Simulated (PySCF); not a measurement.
# F2OSn: spin, charge, geometry and surroundings

How does F2OSn answer to another spin, charge, distance or environment?

The runs use PySCF 2.14.0; method and basis as typed in the scripts.

1 further run of the same task is left out (for a known fault of the program). Runs told in other sessions of the task aren't counted.

## (1) The starting structure

F2OSn: 4 atoms, charge 0, spin multiplicity 1.

Bond lengths: Sn1–O2 1.810 Å, Sn1–F3 1.893 Å, Sn1–F4 1.893 Å. Angles: O2–Sn1–F3 131.3°, O2–Sn1–F4 131.3°, F3–Sn1–F4 97.4°.

Coordinates:

```xyz
4
F2OSn
Sn   -0.0535   -0.0927   -0.0057
O    -0.9574   -1.6584   -0.1023
F     1.8020    0.2763    0.0609
F    -0.6618    1.6987    0.0609
```

## (2) Base script

input.py reads:

```python
from pyscf import gto, scf, tdscf

mol = gto.M(
    atom='Sn -0.0535 -0.0927 -0.0057; O -0.9574 -1.6584 -0.1023; F 1.802 0.2763 0.0609; F -0.6618 1.6987 0.0609',
    basis='lanl2dz',
    ecp={'Sn': 'lanl2dz'},
    charge=0,
    spin=0,
    symmetry=True,
    verbose=4,
)
mf = scf.RHF(mol)
mf.kernel()
td = tdscf.TDA(mf)
td.nstates = 6
td.kernel()
td.analyze(verbose=3)
mf.dip_moment()
print('orbital energies (hartree):', mf.mo_energy[..., max(0, mol.nelec[1]-3):mol.nelec[0]+3].round(4))
```

The run is started by

```
OMP_NUM_THREADS=1 python input.py
```

The log of this run is left out.

In short: E(SCF) = -276.994167 Eh, 12 cycles, μ = 0.65 D, excitations 3.46, 3.48, 5.72, 6.31, 7.19 eV.

## (3) Quintet (UHF)

Variant 1 changes spin (2S): 0 → 4; SCF type: RHF → UHF.

input.py reads:

```python
from pyscf import gto, scf, tdscf

mol = gto.M(
    atom='Sn -0.0535 -0.0927 -0.0057; O -0.9574 -1.6584 -0.1023; F 1.802 0.2763 0.0609; F -0.6618 1.6987 0.0609',
    basis='lanl2dz',
    ecp={'Sn': 'lanl2dz'},
    charge=0,
    spin=4,
    symmetry=True,
    verbose=4,
)
mf = scf.UHF(mol)
mf.kernel()
td = tdscf.TDA(mf)
td.nstates = 6
td.kernel()
td.analyze(verbose=3)
mf.dip_moment()
print('orbital energies (hartree):', [e[max(0, n-3):n+3].round(4) for e, n in zip(mf.mo_energy, mol.nelec)])
```

The run is started by

```
OMP_NUM_THREADS=1 python input.py
```

Output:

```text
PySCF version 2.14.0

[INPUT] verbose = 4
[INPUT] num. atoms = 4
[INPUT] num. electrons = 30
[INPUT] charge = 0
[INPUT] spin (= nelec alpha-beta = 2S) = 4
[INPUT] symmetry True subgroup None
[INPUT] Mole.unit = angstrom
[INPUT] Symbol           X                Y                Z      unit          X                Y                Z       unit  Magmom
[INPUT]  1 Sn    -0.053500000000  -0.092700000000  -0.005700000000 AA   -0.101100347664  -0.175177611747  -0.010771438910 Bohr   0.0
[INPUT]  2 O     -0.957400000000  -1.658400000000  -0.102300000000 AA   -1.809223791659  -3.133921804979  -0.193318982543 Bohr   0.0
[INPUT]  3 F      1.802000000000   0.276300000000   0.060900000000 AA    3.405286476466   0.522131328217   0.115084320986 Bohr   0.0
[INPUT]  4 F     -0.661800000000   1.698700000000   0.060900000000 AA   -1.250620749237   3.210077767799   0.115084320986 Bohr   0.0

nuclear repulsion = 67.1315804385979
point group symmetry = C1
symmetry origin: [0. 0. 0.]
symmetry axis x: [1. 0. 0.]
symmetry axis y: [0. 1. 0.]
symmetry axis z: [0. 0. 1.]
num. orbitals of irrep A = 35
number of shells = 19
number of NR pGTOs = 87
number of NR cGTOs = 35
basis = lanl2dz
ecp = {'Sn': 'lanl2dz'}

******** <class 'pyscf.scf.uhf.UHF'> ********
method = UHF
initial guess = minao
damping factor = 0
level_shift factor = 0
DIIS = <class 'pyscf.scf.diis.CDIIS'>
diis_start_cycle = 1
diis_space = 8
diis_damp = 0
SCF conv_tol = 1e-09
SCF conv_tol_grad = None
SCF max_cycles = 50
direct_scf = True
direct_scf_tol = 1e-13
number electrons alpha = 17  beta = 13
Set gradient conv threshold to 3.16228e-05
init E= -269.169240270809
[... the frontier-level lines of each cycle are left out ...]

cycle= 1 E= -276.533390469581  delta_E= -7.36  |g|= 0.696  |ddm|= 2.54

cycle= 2 E= -276.687788514748  delta_E= -0.154  |g|= 0.513  |ddm|= 1.07
cycle= 3 E= -276.792695330344  delta_E= -0.105  |g|= 0.0659  |ddm|= 0.368
cycle= 4 E= -276.797658811273  delta_E= -0.00496  |g|= 0.0209  |ddm|= 0.154
cycle= 5 E= -276.798297276346  delta_E= -0.000638  |g|= 0.00559  |ddm|= 0.0599
cycle= 6 E= -276.798342828739  delta_E= -4.56e-05  |g|= 0.00136  |ddm|= 0.017
cycle= 7 E= -276.798345848895  delta_E= -3.02e-06  |g|= 0.000492  |ddm|= 0.00334
cycle= 8 E= -276.798346379631  delta_E= -5.31e-07  |g|= 0.000182  |ddm|= 0.00147
cycle= 9 E= -276.798346461796  delta_E= -8.22e-08  |g|= 7.68e-05  |ddm|= 0.000584
cycle= 10 E= -276.798346478862  delta_E= -1.71e-08  |g|= 2.44e-05  |ddm|= 0.000313
cycle= 11 E= -276.798346479782  delta_E= -9.19e-10  |g|= 1.19e-05  |ddm|= 5.79e-05
Extra cycle  E= -276.798346479898  delta_E= -1.16e-10  |g|= 7.53e-06  |ddm|= 1.51e-05
converged SCF energy = -276.798346479898  <S^2> = 6.0146567  2S+1 = 5.0058592

******** <class 'pyscf.tdscf.uhf.TDA'> for <class 'pyscf.scf.uhf.UHF'> ********
nstates = 6
deg_eia_thresh = 1.000e-03
wfnsym = None
conv_tol = 1e-05
eigh lindep = 1e-12
eigh level_shift = 0
eigh max_cycle = 100

Excitation energies (eV)
[1.21257629 1.30579159 2.99053253 6.00693258 6.19789986 6.42010053]

** Excitation energies and oscillator strengths **
Excited State   1:    A      1.21258 eV   1022.49 nm  f=0.0003
Excited State   2:    A      1.30579 eV    949.49 nm  f=0.0003
Excited State   3:    A      2.99053 eV    414.59 nm  f=0.0000
Excited State   4:    A      6.00693 eV    206.40 nm  f=0.2396
Excited State   5:    A      6.19790 eV    200.04 nm  f=0.0036
Excited State   6:    A      6.42010 eV    193.12 nm  f=0.0132
Dipole moment(X, Y, Z, Debye): -4.13152, -7.15668, -0.44125
orbital energies (hartree): [array([-0.5681, -0.3907, -0.2914,  0.0624,  0.1559,  0.2706]), array([-0.5644, -0.5587, -0.5426, -0.1211, -0.1184,  0.0243])]
```

It took 2.7 s on 1 thread of Arm Neoverse N1, shared host.

This run: E(SCF) = -276.798346 Eh (+5.3285 eV from the base), 11 cycles, ⟨S²⟩ = 6.015, μ = 8.28 D (reversed against the base), excitations 1.21, 1.31, 2.99, 6.01, 6.20 eV.

This is not the lowest spin state: the same input with spin=0 ends 5.33 eV lower.

The absorption lines that the run found.

```csv
excitation energy (eV),relative intensity
6.01,100
6.20,2
6.42,6
```

## (4) Coordinates × 0.97

Variant 2 changes geometry: coordinates × 1 → coordinates × 0.97.

input.py: that of step 2 with these lines changed.

```diff
@@ -3,3 +3,3 @@
 mol = gto.M(
-    atom='Sn -0.0535 -0.0927 -0.0057; O -0.9574 -1.6584 -0.1023; F 1.802 0.2763 0.0609; F -0.6618 1.6987 0.0609',
+    atom='Sn -0.0519 -0.0899 -0.0055; O -0.9287 -1.6086 -0.0992; F 1.7479 0.268 0.0591; F -0.6419 1.6477 0.0591',
     basis='lanl2dz',
```

The run is started by

```
OMP_NUM_THREADS=1 python input.py
```

Output:

```text
[... 6 set-up lines left out, the same as in an earlier log ...]
[INPUT] spin (= nelec alpha-beta = 2S) = 0
[... 3 set-up lines left out, the same as in an earlier log ...]
[INPUT]  1 Sn    -0.051900000000  -0.089900000000  -0.005500000000 AA   -0.098076785865  -0.169886378598  -0.010393493685 Bohr   0.0
[INPUT]  2 O     -0.928700000000  -1.608600000000  -0.099200000000 AA   -1.754988651884  -3.039813443975  -0.187460831557 Bohr   0.0
[INPUT]  3 F      1.747900000000   0.268000000000   0.059100000000 AA    3.303052293127   0.506446601383   0.111682813962 Bohr   0.0
[INPUT]  4 F     -0.641900000000   1.647700000000   0.059100000000 AA   -1.213015199358   3.113701735446   0.111682813962 Bohr   0.0
[... 1 set-up line left out, the same as in an earlier log ...]
nuclear repulsion = 69.2094957931855
[... 12 set-up lines left out, the same as in an earlier log ...]
******** <class 'pyscf.scf.hf.RHF'> ********
method = RHF
[... 13 set-up lines left out, the same as in an earlier log ...]
Initial guess from minao.
init E= -269.278618832349
  HOMO = -0.427743057510593  LUMO = 0.0203304608320103  gap/eV = 12.19270
cycle= 1 E= -276.729693748343  delta_E= -7.45  |g|= 1.01  |ddm|= 2.51
  HOMO = -0.268881498230765  LUMO = 0.000828772257483685  gap/eV = 7.33919
cycle= 2 E= -276.730470619558  delta_E= -0.000777  |g|= 1.09  |ddm|=  1.7
  HOMO = -0.505275669375277  LUMO = -0.0322163458793767  gap/eV = 12.87260
cycle= 3 E= -276.986820387041  delta_E= -0.256  |g|= 0.165  |ddm|= 0.869
  HOMO = -0.477964544019973  LUMO = -0.0180680874166401  gap/eV = 12.51442
cycle= 4 E= -276.992927643734  delta_E= -0.00611  |g|= 0.0455  |ddm|= 0.146
  HOMO = -0.487169758516519  LUMO = -0.00684467307753077  gap/eV = 13.07031
cycle= 5 E= -276.99389119219  delta_E= -0.000964  |g|= 0.0152  |ddm|= 0.056
  HOMO = -0.489607687464129  LUMO = -0.0034924604157341  gap/eV = 13.22787
cycle= 6 E= -276.994199679933  delta_E= -0.000308  |g|= 0.00577  |ddm|= 0.0469
  HOMO = -0.491664119172922  LUMO = -0.00291527237988214  gap/eV = 13.29953
cycle= 7 E= -276.994268239808  delta_E= -6.86e-05  |g|= 0.00194  |ddm|= 0.0294
  HOMO = -0.492734438143648  LUMO = -0.002711912755224  gap/eV = 13.33419
cycle= 8 E= -276.994275415433  delta_E= -7.18e-06  |g|= 0.00049  |ddm|= 0.01
  HOMO = -0.492988712379646  LUMO = -0.00268369697447462  gap/eV = 13.34188
cycle= 9 E= -276.994275792779  delta_E= -3.77e-07  |g|= 0.000115  |ddm|= 0.00204
  HOMO = -0.493009691207353  LUMO = -0.00268446021995682  gap/eV = 13.34243
cycle= 10 E= -276.994275806638  delta_E= -1.39e-08  |g|= 2.96e-05  |ddm|= 0.000306
  HOMO = -0.493015895575014  LUMO = -0.00268089470538283  gap/eV = 13.34269
cycle= 11 E= -276.994275807627  delta_E= -9.89e-10  |g|= 4.28e-06  |ddm|= 9.49e-05
  HOMO = -0.493016107715527  LUMO = -0.00268102407178585  gap/eV = 13.34270
Extra cycle  E= -276.994275807638  delta_E= -1.08e-11  |g|= 2.03e-06  |ddm|= 6.21e-06
converged SCF energy = -276.994275807638

******** <class 'pyscf.tdscf.rhf.TDA'> for <class 'pyscf.scf.hf.RHF'> ********
nstates = 6 singlet
deg_eia_thresh = 1.000e-03
wfnsym = None
conv_tol = 1e-05
eigh lindep = 1e-12
eigh level_shift = 0
eigh max_cycle = 100

Excitation energies (eV)
[4.07936854 4.09145522 5.94655718 6.36092905 7.42167828 8.4031961 ]

** Singlet excitation energies and oscillator strengths **
Excited State   1:    A      4.07937 eV    303.93 nm  f=0.0276
Excited State   2:    A      4.09146 eV    303.03 nm  f=0.0289
Excited State   3:    A      5.94656 eV    208.50 nm  f=0.0442
Excited State   4:    A      6.36093 eV    194.92 nm  f=0.0000
Excited State   5:    A      7.42168 eV    167.06 nm  f=0.1367
Excited State   6:    A      8.40320 eV    147.54 nm  f=0.2755
Dipole moment(X, Y, Z, Debye):  0.50869,  0.88108,  0.05456
orbital energies (hartree): [-0.5151 -0.5001 -0.493  -0.0027  0.0032  0.1113]
```

It took 1.8 s on 1 thread of Arm Neoverse N1, shared host.

This run: E(SCF) = -276.994276 Eh (-0.0030 eV from the base), 11 cycles, μ = 1.02 D, excitations 4.08, 4.09, 5.95, 6.36, 7.42 eV.

Spectrum from the printed roots.

```csv
excitation energy (eV),relative intensity
4.08,10
4.09,10
5.95,16
7.42,50
8.40,100
```

## (5) Coordinates × 1.12

Variant 3 changes geometry: coordinates × 1 → coordinates × 1.12.

input.py: that of step 2 with these lines changed.

```diff
@@ -3,3 +3,3 @@
 mol = gto.M(
-    atom='Sn -0.0535 -0.0927 -0.0057; O -0.9574 -1.6584 -0.1023; F 1.802 0.2763 0.0609; F -0.6618 1.6987 0.0609',
+    atom='Sn -0.0599 -0.1038 -0.0064; O -1.0723 -1.8574 -0.1146; F 2.0182 0.3095 0.0682; F -0.7412 1.9025 0.0682',
     basis='lanl2dz',
```

The run is started by

```
OMP_NUM_THREADS=1 python input.py
```

Output (excerpt; [...] marks lines left out):

```text
[lines on the frontier levels of each cycle are left out]
[... 10 set-up lines left out, the same as in an earlier log ...]
[INPUT]  1 Sn    -0.059900000000  -0.103800000000  -0.006400000000 AA   -0.113194594861  -0.196153571730  -0.012094247197 Bohr   0.0
[INPUT]  2 O     -1.072300000000  -1.857400000000  -0.114600000000 AA   -2.026353323371  -3.509977303767  -0.216562613875 Bohr   0.0
[INPUT]  3 F      2.018200000000   0.309500000000   0.068200000000 AA    3.813845264597   0.584870235553   0.128879321695 Bohr   0.0
[INPUT]  4 F     -0.741200000000   1.902500000000   0.068200000000 AA   -1.400665003528   3.595203951985   0.128879321695 Bohr   0.0
[... 1 set-up line left out, the same as in an earlier log ...]
nuclear repulsion = 59.9398080832483
[... 28 set-up lines left out, the same as in an earlier log ...]
init E= -268.824900997269
cycle= 1 E= -276.486066710647  delta_E= -7.66  |g|= 1.19  |ddm|=  2.5
cycle= 2 E= -276.050594647018  delta_E= 0.435  |g|= 1.85  |ddm|= 2.29
cycle= 3 E= -276.88872703929  delta_E= -0.838  |g|= 0.369  |ddm|= 1.48
cycle= 4 E= -276.921748625967  delta_E= -0.033  |g|= 0.116  |ddm|= 0.329
cycle= 5 E= -276.930424831281  delta_E= -0.00868  |g|= 0.0553  |ddm|= 0.161
cycle= 6 E= -276.935159103359  delta_E= -0.00473  |g|= 0.0212  |ddm|= 0.186
cycle= 7 E= -276.935997107918  delta_E= -0.000838  |g|= 0.00605  |ddm|= 0.0961
cycle= 8 E= -276.936050161417  delta_E= -5.31e-05  |g|= 0.00139  |ddm|= 0.0268
cycle= 9 E= -276.936051338567  delta_E= -1.18e-06  |g|= 0.000184  |ddm|= 0.00272
cycle= 10 E= -276.936051360668  delta_E= -2.21e-08  |g|= 3.62e-05  |ddm|= 0.000344
cycle= 11 E= -276.936051361909  delta_E= -1.24e-09  |g|= 1.34e-05  |ddm|= 9.91e-05
cycle= 12 E= -276.93605136202  delta_E= -1.11e-10  |g|= 7.91e-06  |ddm|= 2.97e-05
Extra cycle  E= -276.93605136204  delta_E= -1.91e-11  |g|= 5.7e-06  |ddm|= 9.65e-06
converged SCF energy = -276.93605136204

******** <class 'pyscf.tdscf.rhf.TDA'> for <class 'pyscf.scf.hf.RHF'> ********
nstates = 6 singlet
deg_eia_thresh = 1.000e-03
wfnsym = None
conv_tol = 1e-05
eigh lindep = 1e-12
eigh level_shift = 0
eigh max_cycle = 100

Excitation energies (eV)
[1.43720403 1.47496329 5.60957922 6.36392687 6.95598082 6.99998014]

** Singlet excitation energies and oscillator strengths **
Excited State   1:    A      1.43720 eV    862.68 nm  f=0.0038
Excited State   2:    A      1.47496 eV    840.59 nm  f=0.0032
Excited State   3:    A      5.60958 eV    221.02 nm  f=0.3252
Excited State   4:    A      6.36393 eV    194.82 nm  f=0.1349
Excited State   5:    A      6.95598 eV    178.24 nm  f=0.0000
Excited State   6:    A      6.99998 eV    177.12 nm  f=0.0083
Dipole moment(X, Y, Z, Debye): -0.77706, -1.34645, -0.08287
orbital energies (hartree): [-0.537  -0.5361 -0.5004 -0.0665 -0.0464  0.0531]
```

Wall time 1.9 s (1 thread of Arm Neoverse N1, shared host).

Result: E(SCF) = -276.936051 Eh (+1.5814 eV from the base), 12 cycles, μ = 1.56 D (reversed against the base), excitations 1.44, 1.47, 5.61, 6.36, 6.96 eV.

The absorption lines that the run found.

```json
{"excitation energy (eV)": "1.44", "relative intensity": "1"}
{"excitation energy (eV)": "1.47", "relative intensity": "1"}
{"excitation energy (eV)": "5.61", "relative intensity": "100"}
{"excitation energy (eV)": "6.36", "relative intensity": "41"}
{"excitation energy (eV)": "7.00", "relative intensity": "3"}
```

## (6) Side by side

| run | E(SCF) (hartree) | from base (eV) | cycles | gap, α spin (eV) | SCF dipole (D) | after the SCF |
| --- | --- | --- | --- | --- | --- | --- |
| base | -276.994167 | 0 | 12 | 13.06 | 0.65 | lowest root found 3.46 eV |
| quintet (UHF) | -276.798346 | +5.3285 | 11 | 9.63 | 8.28 | lowest root found 1.21 eV |
| coordinates × 0.97 | -276.994276 | -0.0030 | 11 | 13.34 | 1.02 | lowest root found 4.08 eV |
| coordinates × 1.12 | -276.936051 | +1.5814 | 12 | 11.81 | 1.56 | lowest root found 1.44 eV |

What this shows: The largest comparable shift of the SCF energy, +5.329 eV, comes with the run “quintet (UHF)”. The quintet solution found lies 5.33 eV above the base singlet at this geometry and level.
